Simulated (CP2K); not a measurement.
# C3H4Ga (SMILES C#[C][Ga][CH3]): PM6

Aim: the energy difference between two shapes of C3H4Ga at PM6, from 2 runs. 

Program for the calculation: CP2K 2026.2.

1 further run of the same task is left out (set aside as unsound or not needed).

**1. Starting point**

C3H4Ga has 8 atoms, charge 0, and is taken as a doublet. SMILES: `C#[C][Ga][CH3]`. Geometry: a GFN2-xTB relaxation, a rough one for these elements and not checked as a minimum.

Bond lengths: C1–C2 1.211 Å, C2–Ga3 2.064 Å, Ga3–C4 2.160 Å, C1–H5 1.057 Å, C4–H6 1.090 Å, C4–H7 1.090 Å, C4–H8 1.090 Å. Angles: C1–C2–Ga3 164.3°, C2–Ga3–C4 117.5°, C2–C1–H5 175.0°, Ga3–C4–H6 108.1°, Ga3–C4–H7 109.6°, Ga3–C4–H8 110.6°, H6–C4–H7 109.3°, H6–C4–H8 109.7°, H7–C4–H8 109.5°.

**2. The energy at PM6**

Input file calc.inp:

```
&GLOBAL
  PROJECT calc
  RUN_TYPE ENERGY
  PRINT_LEVEL MEDIUM
&END GLOBAL
&FORCE_EVAL
  METHOD Quickstep
  &DFT
    MULTIPLICITY 2
    UKS T
    &QS
      METHOD PM6
      EPS_DEFAULT 1.0E-10
      &SE
        &COULOMB
          CUTOFF [angstrom] 50
          RC_RANGE [angstrom] 0
        &END COULOMB
        &EXCHANGE
          CUTOFF [angstrom] 50
          RC_RANGE [angstrom] 0
        &END EXCHANGE
      &END SE
    &END QS
    &POISSON
      PERIODIC NONE
      POISSON_SOLVER ANALYTIC
    &END POISSON
    &SCF
      SCF_GUESS ATOMIC
      EPS_SCF 1.0E-06
      MAX_SCF 100
      ADDED_MOS 4
      &DIAGONALIZATION
        ALGORITHM STANDARD
      &END DIAGONALIZATION
      &MIXING
        METHOD DIRECT_P_MIXING
        ALPHA 0.4
      &END MIXING
    &END SCF
    &PRINT
      &MOMENTS
        PERIODIC F
        REFERENCE COM
        MAX_MOMENT 1
      &END MOMENTS
      &MO ON
        ENERGIES T
        OCCUPATION_NUMBERS T
        NDIGITS 6
        &EACH
          QS_SCF 0
        &END EACH
        ADD_LAST NUMERIC
      &END MO
      &HIRSHFELD OFF
      &END HIRSHFELD
    &END PRINT
  &END DFT
  &SUBSYS
    &CELL
      ABC 15.5 13.4 12.9
      PERIODIC NONE
    &END CELL
    &COORD
      UNIT bohr
      C      4.6736140    -2.2469222     1.7697285
      C      2.9678716    -1.1918503     0.6664686
      Ga     0.6804148     0.4105241    -2.0560409
      C     -3.1205992     1.4242488    -0.9641572
      H      6.0663610    -3.1564284     2.8765033
      H     -3.8232561    -0.0213539     0.3230298
      H     -3.0999445     3.2436204     0.0024000
      H     -4.3444804     1.5381615    -2.6179510
    &END COORD
    &TOPOLOGY
      &CENTER_COORDINATES
      &END CENTER_COORDINATES
    &END TOPOLOGY
  &END SUBSYS
&END FORCE_EVAL
```

Command:

```bash
$ OMP_NUM_THREADS=1 cp2k.psmp -i calc.inp > calc.out 2>&1
```

The log of the run:

```text
CP2K| version string:                                       CP2K version 2026.2
[...]
 GLOBAL| Method name                                                        CP2K
[...]
 GLOBAL| Run type                                                         ENERGY
[...]
                             - Atoms:                                          8
[...]
                             - Spherical basis functions:                     20
[...]
 Number of electrons:                                                         10
[...]
     1 P_Mix/Diag. 0.40E+00    0.0     0.57816517       -12.2260546456 -1.22E+01
[...]
    23 DIIS/Diag.  0.12E-06    0.0     0.00000088       -17.5702983331 -7.35E-12
  *** SCF run converged in    23 steps ***
  Core-core repulsion energy [eV]:                            821.18077469548018
  Core Hamiltonian energy [eV]:                              -755.22345259639951
  Two-electron integral energy [eV]:                        -1088.13890902953108
  Electronic energy [eV]:                                   -1299.29290711116505
  Total energy [eV]:                                         -478.11213241568487
  Atomic reference energy [eV]:                               481.88410127186404
  Heat of formation [kcal/mol]:                                86.98367512005414
[...]
 SE_DIPOLE| Moment [Debye]          1.03234853      -0.43690142       0.39218158
 SE_DIPOLE| Derivative [a.u.]       0.00000000       0.00000000       0.00000000
 ENERGY| Total FORCE_EVAL ( QS ) energy [hartree]            -17.570298333081240
[...]
```

It took 1.1 s on 1 thread of AMD EPYC 7R43 (Zen 3), shared host; peak memory 0.18 GiB.

**3. The distorted shape at the same level**

Input file gas.inp:

```
&GLOBAL
 PROJECT_NAME gas
 RUN_TYPE ENERGY
 PRINT_LEVEL MEDIUM
&END GLOBAL

&FORCE_EVAL
 METHOD QUICKSTEP
 &DFT
  CHARGE 0
  MULTIPLICITY 2
  UNRESTRICTED_KOHN_SHAM T
  &QS
   METHOD PM6
   EPS_DEFAULT 1.0E-10
   &SE
    &COULOMB
     CUTOFF [angstrom] 50
     RC_RANGE [angstrom] 0
    &END COULOMB
    &EXCHANGE
     CUTOFF [angstrom] 50
     RC_RANGE [angstrom] 0
    &END EXCHANGE
   &END SE
  &END QS
  &POISSON
   PERIODIC NONE
   POISSON_SOLVER ANALYTIC
  &END POISSON
  &SCF
   SCF_GUESS ATOMIC
   EPS_SCF 1.0E-06
   MAX_SCF 100
   ADDED_MOS 4
   &DIAGONALIZATION
    ALGORITHM STANDARD
   &END DIAGONALIZATION
   &MIXING
    METHOD DIRECT_P_MIXING
    ALPHA 0.4
   &END MIXING
  &END SCF
  &PRINT
   &MOMENTS
    PERIODIC F
    REFERENCE COM
    MAX_MOMENT 1
   &END MOMENTS
   &MO ON
    ENERGIES T
    OCCUPATION_NUMBERS T
    NDIGITS 6
    &EACH
     QS_SCF 0
    &END EACH
    ADD_LAST NUMERIC
   &END MO
   &HIRSHFELD OFF
   &END HIRSHFELD
  &END PRINT
 &END DFT
 &SUBSYS
  &CELL
   ABC [angstrom] 15.5 13.2 12.8
   PERIODIC NONE
  &END CELL
  &COORD
   UNIT bohr
   C      4.4457205    -1.9400250     2.0857890
   C      3.0742102    -1.1372542     0.9067473
   Ga     0.8645535     0.3526607    -2.1757683
   C     -3.0097498     1.4896012    -1.1481428
   H      6.1482050    -2.8664783     2.6772997
   H     -3.7521533    -0.0472016     0.0243378
   H     -2.7907079     3.2449961    -0.2412292
   H     -4.2888317     1.5433091    -2.5998134
  &END COORD
  &TOPOLOGY
   &CENTER_COORDINATES
   &END CENTER_COORDINATES
  &END TOPOLOGY
 &END SUBSYS
&END FORCE_EVAL
```

Command:

```bash
$ OMP_NUM_THREADS=1 cp2k.psmp -i gas.inp -o gas.out
```

The log of the run:

```text
CP2K| version string:                                       CP2K version 2026.2
[...]
 GLOBAL| Method name                                                        CP2K
[...]
 GLOBAL| Run type                                                         ENERGY
[...]
                             - Atoms:                                          8
[...]
                             - Spherical basis functions:                     20
[...]
 Number of electrons:                                                         10
[...]
     1 P_Mix/Diag. 0.40E+00    0.0     0.58968133       -11.9015266543 -1.19E+01
[...]
    20 DIIS/Diag.  0.49E-06    0.0     0.00000098       -17.4696253027 -2.04E-11
  *** SCF run converged in    20 steps ***
  Core-core repulsion energy [eV]:                            843.83649080657017
  Core Hamiltonian energy [eV]:                              -760.51694297901838
  Two-electron integral energy [eV]:                        -1117.38445553689257
  Electronic energy [eV]:                                   -1319.20917074746444
  Total energy [eV]:                                         -475.37267994089444
  Atomic reference energy [eV]:                               481.88410127186404
  Heat of formation [kcal/mol]:                               150.15695495337999
[...]
 SE_DIPOLE| Moment [Debye]          1.02179583      -0.41142685       1.11399203
 SE_DIPOLE| Derivative [a.u.]       0.00000000       0.00000000       0.00000000
 ENERGY| Total FORCE_EVAL ( QS ) energy [hartree]            -17.469625302660173
[...]
```

Run time: 1 s. Hardware: 1 thread of AMD EPYC 7R43 (Zen 3), shared host; peak memory 0.18 GiB.

**4. Outcome**

At PM6:

| quantity | value |
| --- | --- |
| first shape: total energy | -17.57030 Eh |
| first shape: dipole moment | 1.19 D |
| first shape: HOMO energy (highest over α and β) | -9.11 eV |
| first shape: LUMO energy (lowest over α and β) | -1.79 eV |
| first shape: heat of formation | 87.0 kcal/mol |
| distorted shape: total energy | -17.46963 Eh |
| distorted shape: dipole moment | 1.57 D |
| distorted shape: HOMO energy (highest over α and β) | -9.33 eV |
| distorted shape: LUMO energy (lowest over α and β) | -1.99 eV |
| distorted shape: heat of formation | 150.2 kcal/mol |
| energy change with the atoms displaced | 2.739 eV |

In words: With the atoms displaced the energy rises by 2.74 eV (264 kJ/mol). The first shape isn't relaxed at this level, so the change isn't measured from a minimum.
